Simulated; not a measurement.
# Ga15SnAs16: the cost of one run

Computed with an electronic-structure code (DFT LDA, scalar-relativistic, plane waves, PAW, unless a step's input says otherwise).

9 further runs of the same task are left out: 1 that didn't finish, 8 set aside as unsound or not needed.

## (1) The system as given

Symmetry: F-43m, No. 216, cubic system. The conventional cell has a = 5.603 Å, b = 5.603 Å, c = 5.603 Å, α = 90.00°, β = 90.00°, γ = 90.00°. Around Ga (site symmetry -43m) lie 4 As at 2.43 Å. Around As (site symmetry -43m) lie 4 Ga at 2.43 Å.

As a file:

```cif
data_structure
_symmetry_space_group_name_H-M 'F-43m'
_symmetry_Int_Tables_number 216
_cell_length_a 5.6034
_cell_length_b 5.6034
_cell_length_c 5.6034
_cell_angle_alpha 90.000
_cell_angle_beta 90.000
_cell_angle_gamma 90.000
_cell_volume 175.93
loop_
_atom_site_label
_atom_site_type_symbol
_atom_site_symmetry_multiplicity
_atom_site_Wyckoff_symbol
_atom_site_fract_x
_atom_site_fract_y
_atom_site_fract_z
_atom_site_occupancy
Ga1 Ga 4 a 0.00000 0.00000 0.00000 1
As1 As 4 c 0.25000 0.25000 0.25000 1
```

It goes back to an entry of the Materials Project.

It is the result of an earlier relaxation at this level (volume 21.99 Å³/atom; gap on the mesh: 0.49 eV).

The host's static dielectric tensor, from an earlier linear-response run, has a mean of 15.83.

The perfect supercell (rows 1 -3 1; -3 1 1; 1 1 -3 in vectors of this cell) comes from an earlier run at this level (32 atoms, E(σ→0) -135695.7154 eV, gap 0.45 eV on its own mesh).

## (2) Making the defect

The atom at (0.250, 0.750, 0.000) of the supercell is replaced. A small random displacement (spread 0.06 Å) lets the symmetry of the site break.

## (3) Relaxing the defect, charge 0

The input, input.yaml:

```yaml
crystal:
  lattice:
    - [-5.603381592, 5.603381592, -5.603381592]
    - [5.603381592, -5.603381592, -5.603381592]
    - [-5.603381592, -5.603381592, 5.603381592]
  atoms:
    - { symbol: Sn, position: [0.2369454947, 0.7493190492, 0.000638254], spin: 0.2 }
    - { symbol: Ga, position: [0.0, 0.75, 0.25] }
    - { symbol: Ga, position: [0.75, 0.75, 0.5] }
    - { symbol: Ga, position: [0.5, 0.5, 0.0] }
    - { symbol: Ga, position: [0.5, 0.75, 0.75] }
    - { symbol: Ga, position: [0.25, 0.5, 0.25] }
    - { symbol: Ga, position: [0.0, 0.5, 0.5] }
    - { symbol: Ga, position: [0.75, 0.25, 0.0] }
    - { symbol: Ga, position: [0.75, 0.5, 0.75] }
    - { symbol: Ga, position: [0.5, 0.25, 0.25] }
    - { symbol: Ga, position: [0.25, 0.25, 0.5] }
    - { symbol: Ga, position: [0.0, 0.0, 0.0] }
    - { symbol: Ga, position: [0.0, 0.25, 0.75] }
    - { symbol: Ga, position: [0.75, 0.0, 0.25] }
    - { symbol: Ga, position: [0.5, 0.0, 0.5] }
    - { symbol: Ga, position: [0.25, 0.0, 0.75] }
    - { symbol: As, position: [0.517322345, 0.0041845009, 0.2550733264], spin: 0.2 }
    - { symbol: As, position: [0.25, 1.0, 0.5] }
    - { symbol: As, position: [1.0, 1.0, 0.75] }
    - { symbol: As, position: [0.75, 0.75, 0.25] }
    - { symbol: As, position: [0.75, 1.0, 1.0] }
    - { symbol: As, position: [0.5, 0.75, 0.5] }
    - { symbol: As, position: [0.2461696773, 0.7523502935, 0.7511159692], spin: 0.2 }
    - { symbol: As, position: [0.0, 0.5, 0.25] }
    - { symbol: As, position: [0.9820950456, 0.7506711979, 0.9878252278], spin: 0.2 }
    - { symbol: As, position: [0.75, 0.5, 0.5] }
    - { symbol: As, position: [0.5, 0.5, 0.75] }
    - { symbol: As, position: [0.25, 0.25, 0.25] }
    - { symbol: As, position: [0.2542930583, 0.5049641964, 0.0006162382], spin: 0.2 }
    - { symbol: As, position: [1.0, 0.25, 0.5] }
    - { symbol: As, position: [0.75, 0.25, 0.75] }
    - { symbol: As, position: [0.5, 0.25, 0.0] }
  host:
    lattice:
      - [0.0, 2.801690796, 2.801690796]
      - [2.801690796, 0.0, 2.801690796]
      - [2.801690796, 2.801690796, 0.0]
    atoms:
      - { symbol: Ga, position: [0.0, 0.0, 0.0] }
      - { symbol: As, position: [0.75, 0.75, 0.75] }
basis:
  ecutwfc: 420
  xc_grid: 2
kpoints:
  mp_grid: { grid: [1, 1, 1], shift: [0.0, 0.0, 0.0] }
hamiltonian:
  xc: lda
scf:
  occupations: { method: gaussian, width: 0.02 }
output:
  forces: true
  stress: false
  eigenvalues: true
  populations: true
  charged_corrections:
    defect_position: [0.25, 0.75, 0.0]
    epsilon: [[15.8256, 0.0, 0.0], [0.0, 15.8256, 0.0], [0.0, 0.0, 15.8256]]
magnetization:
  spin_polarized: true
relax:
  adjacent_minimum: "off"
  f_tol: 0.025
  max_steps: 45
```

On the command line:

```bash
dft run input.yaml --threads 4 --pin off --max-ram 8192MiB --backend cpu --events-out ev --progress --plain --runs-dir out
```

**Question.** How long does this run take on 4 threads of Intel Xeon at 2.70GHz, shared host, and how much memory does it need?

About 53 s, with a peak of 1.4 GiB.
